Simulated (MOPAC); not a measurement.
**CH5BFN (SMILES CB(N)F) at PM6-D3H4**

Aim: the vertical ionisation energy of CH5BFN at PM6-D3H4, from 2 runs. 

The calculation is run with MOPAC 23.2.5.

14 further runs of the same task are left out: 14 set aside as unsound or not needed.

### Step 1. The molecule

The species is CH5BFN (9 atoms), meant as a singlet with charge 0. SMILES: `CB(N)F`. The shape was relaxed beforehand at PM6-D3H4.

Bond lengths: C1–B2 1.581 Å, B2–N3 1.414 Å, B2–F4 1.356 Å, C1–H5 1.109 Å, C1–H6 1.103 Å, C1–H7 1.109 Å, N3–H8 1.009 Å, N3–H9 1.007 Å. Some angles: C1–B2–N3 125.1°, C1–B2–F4 118.4°, N3–B2–F4 116.5°, B2–C1–H5 107.6°, B2–C1–H6 111.3°, B2–C1–H7 107.5°, B2–N3–H8 122.1°, B2–N3–H9 120.5°, H5–C1–H6 110.3°, H5–C1–H7 109.7°.

### Step 2. The harmonic vibrations at PM6-D3H4

Contents of calc.mop:

```
PM6-D3H4 FORCE THERMO(298,398,100) AUX(PRECISION=9) THREADS=1
CH5BFN frequencies

C     -0.429061 +1     0.982661 +1    -0.542238 +1
B      0.099644 +1    -0.477901 +1    -0.245309 +1
N      0.548789 +1    -0.940723 +1     1.013420 +1
F      0.132221 +1    -1.371437 +1    -1.265207 +1
H      0.215797 +1     1.417487 +1    -1.332111 +1
H     -0.401957 +1     1.611247 +1     0.363653 +1
H     -1.468339 +1     0.891711 +1    -0.917017 +1
H      0.877174 +1    -1.884711 +1     1.151331 +1
H      0.550639 +1    -0.328678 +1     1.812617 +1
```

Run with:

```bash
$ mopac calc.mop
```

calc.out:

```text
MOPAC v23.2.5
PM6-D3H4 CALCULATION RESULTS
[...]
           Empirical Formula: C H5 N B F  =     9 atoms
      MOLECULAR POINT GROUP   :   Cs
[...]
 DIPOLE           X         Y         Z       TOTAL
 POINT-CHG.    -0.428     2.394     0.000     2.432
 HYBRID         0.336     0.163     0.000     0.373
 SUM           -0.092     2.557     0.001     2.558
          GRADIENT NORM =   0.00504
[...]
         ENERGY IS NOT MEANINGFULL. ZERO POINT ENERGY PRINTED
[...]
 FREQUENCY           -81.37         C 1 -- H 7         +34.2% (-99.9%)      0.0%
[...]
 FREQUENCY           322.98         C 1 -- B 2         +21.6% (180.3%)      0.0%
[...]
 FREQUENCY          2683.32         C 1 -- H 6         +63.1% ( 82.5%)     99.3%
[...]
 FREQUENCY          2797.54         N 3 -- H 8         +55.4% ( 77.0%)     98.5%
[...]
 FREQUENCY          2851.34         C 1 -- H 6         +35.6% ( 56.1%)     98.6%
[...]
 FREQUENCY          2894.71         N 3 -- H 9         +56.3% ( 72.9%)     98.8%
[...]
   TEMP. (K)   PARTITION FUNCTION   H.O.F.    ENTHALPY  HEAT CAPACITY ENTROPY
                                   KCAL/MOL   CAL/MOLE    CAL/K/MOL  CAL/K/MOL
 298.00  VIB.     0.6896D+01                  1585.6355    11.9492     9.1580
         ROT.     0.4819D+05                   888.2803     2.9808    24.4088
         INT.     0.3323D+06                  2473.9158    14.9300    33.5668
         TRA.     0.4591D+27                  1480.4672     4.9680    38.2358
         TOT.                     -114.481    3954.3830    19.8980    71.8026
 298.00  VIB.     0.6896D+01                  1585.6355    11.9492     9.1580
         ROT.     0.4819D+05                   888.2803     2.9808    24.4088
[...]
           FORCE CONSTANT IN CARTESIAN COORDINATES (Millidynes/A)
    ATOM   CHEMICAL       X               Y               Z
   NUMBER   SYMBOL  FORCE CONSTANT  FORCE CONSTANT  FORCE CONSTANT
      1       C        6.472013        6.217621        5.819687
      2       B        8.527132        8.917075        1.756144
      3       N        8.128640        8.992620        0.480286
      4       F        1.896524        5.043050        0.222580
      5       H        0.868858        1.464046        2.994900
      6       H        1.040801        3.753035        0.619007
      7       H        0.869104        1.463300        2.995400
      8       H        4.503122        0.979185        0.143371
      9       H        1.586516        3.913116        0.122107
[...]
 * JOB ENDED NORMALLY *
[...]
```

It took 0.06 s on 1 thread of Intel Xeon 6975P-C (Granite Rapids), shared host.

### Step 3. The doublet cation: the energy at PM6-D3H4

Contents of run.mop:

```
PM6-D3H4 CHARGE=1 UHF 1SCF DISP AUX(PRECISION=6) T=10M THREADS=1
job CH5BFN

C     -0.429061 +1     0.982661 +1    -0.542238 +1
B      0.099644 +1    -0.477901 +1    -0.245309 +1
N      0.548789 +1    -0.940723 +1     1.013420 +1
F      0.132221 +1    -1.371437 +1    -1.265207 +1
H      0.215797 +1     1.417487 +1    -1.332111 +1
H     -0.401957 +1     1.611247 +1     0.363653 +1
H     -1.468339 +1     0.891711 +1    -0.917017 +1
H      0.877174 +1    -1.884711 +1     1.151331 +1
H      0.550639 +1    -0.328678 +1     1.812617 +1
```

Run with:

```bash
$ mopac run.mop
```

run.out:

```text
MOPAC v23.2.5
PM6-D3H4 CALCULATION RESULTS
[...]
           Empirical Formula: C H5 N B F  =     9 atoms
      MOLECULAR POINT GROUP   :   Cs
[...]
     SCF FIELD WAS ACHIEVED
[...]
                              SUM =        115.05062 KCAL/MOL = FINAL HEAT OF FORMATION
          TOTAL ENERGY            =       -889.68711 EV
          ELECTRONIC ENERGY       =      -2317.00732 EV
          CORE-CORE REPULSION     =       1427.32021 EV
          COSMO AREA              =         98.99 SQUARE ANGSTROMS
          COSMO VOLUME            =         81.51 CUBIC ANGSTROMS
          IONIZATION POTENTIAL    =         17.367309 EV
          ALPHA SOMO LUMO (EV)    =        -17.409 -5.428
          BETA  SOMO LUMO (EV)    =        -17.367 -9.510
          NO. OF ALPHA ELECTRONS  =         12
          NO. OF BETA  ELECTRONS  =         11
          MOLECULAR WEIGHT        =         60.8656         POINT GROUP:  Cs
[...]
                             CARTESIAN COORDINATES
   1    C       -0.429061000     0.982661000    -0.542238000
   2    B        0.099644000    -0.477901000    -0.245309000
   3    N        0.548789000    -0.940723000     1.013420000
   4    F        0.132221000    -1.371437000    -1.265207000
   5    H        0.215797000     1.417487000    -1.332111000
   6    H       -0.401957000     1.611247000     0.363653000
   7    H       -1.468339000     0.891711000    -0.917017000
   8    H        0.877174000    -1.884711000     1.151331000
   9    H        0.550639000    -0.328678000     1.812617000
           Empirical Formula: C H5 N B F  =     9 atoms
      MOLECULAR POINT GROUP   :   Cs
[...]
              NET ATOMIC CHARGES AND DIPOLE CONTRIBUTIONS
  ATOM NO.   TYPE          CHARGE      No. of ELECS.   s-Pop       p-Pop
    1          C          -0.645205        4.6452     1.11293     3.53227
    2          B           0.603523        2.3965     0.96117     1.43531
    3          N           0.058756        4.9412     1.46916     3.47208
    4          F          -0.222259        7.2223     1.95534     5.26692
    5          H           0.229962        0.7700     0.77004
    6          H           0.186583        0.8134     0.81342
    7          H           0.229903        0.7701     0.77010
    8          H           0.277964        0.7220     0.72204
    9          H           0.280772        0.7192     0.71923
 DIPOLE           X         Y         Z       TOTAL
 POINT-CHG.     1.338     0.239     5.844     6.000
 HYBRID         0.239    -0.453     0.404     0.652
 SUM            1.577    -0.214     6.248     6.447
[...]
                    (S**2)  =    0.761124
[...]
 * JOB ENDED NORMALLY *
[...]
```

It took 0.04 s on 1 thread of Intel Xeon 6975P-C (Granite Rapids), shared host.

### Step 4. Results

Level: PM6-D3H4.

| quantity | value |
| --- | --- |
| run 2, PM6-D3H4: heat of formation | -114.5 kcal/mol |
| run 2, PM6-D3H4: lowest harmonic wavenumber | 81i cm⁻¹ (imaginary) |
| run 2, PM6-D3H4: highest harmonic wavenumber | 2895 cm⁻¹ |
| doublet cation: total energy | -32.69540 Eh |
| doublet cation: HOMO energy (over α and β) | -17.37 eV |
| doublet cation: LUMO energy (over α and β) | -9.51 eV |
| doublet cation: dispersion energy | -2.48 kJ/mol |
| doublet cation: heat of formation | 115.1 kcal/mol |
| doublet cation: ⟨S²⟩ | 0.761 |
| vertical ionisation energy (to the doublet cation) | 9.953 eV |

What this shows: The vertical ionisation energy comes to 9.95 eV (960 kJ/mol). 1 mode is imaginary (lowest 81i cm⁻¹): a first-order saddle point.
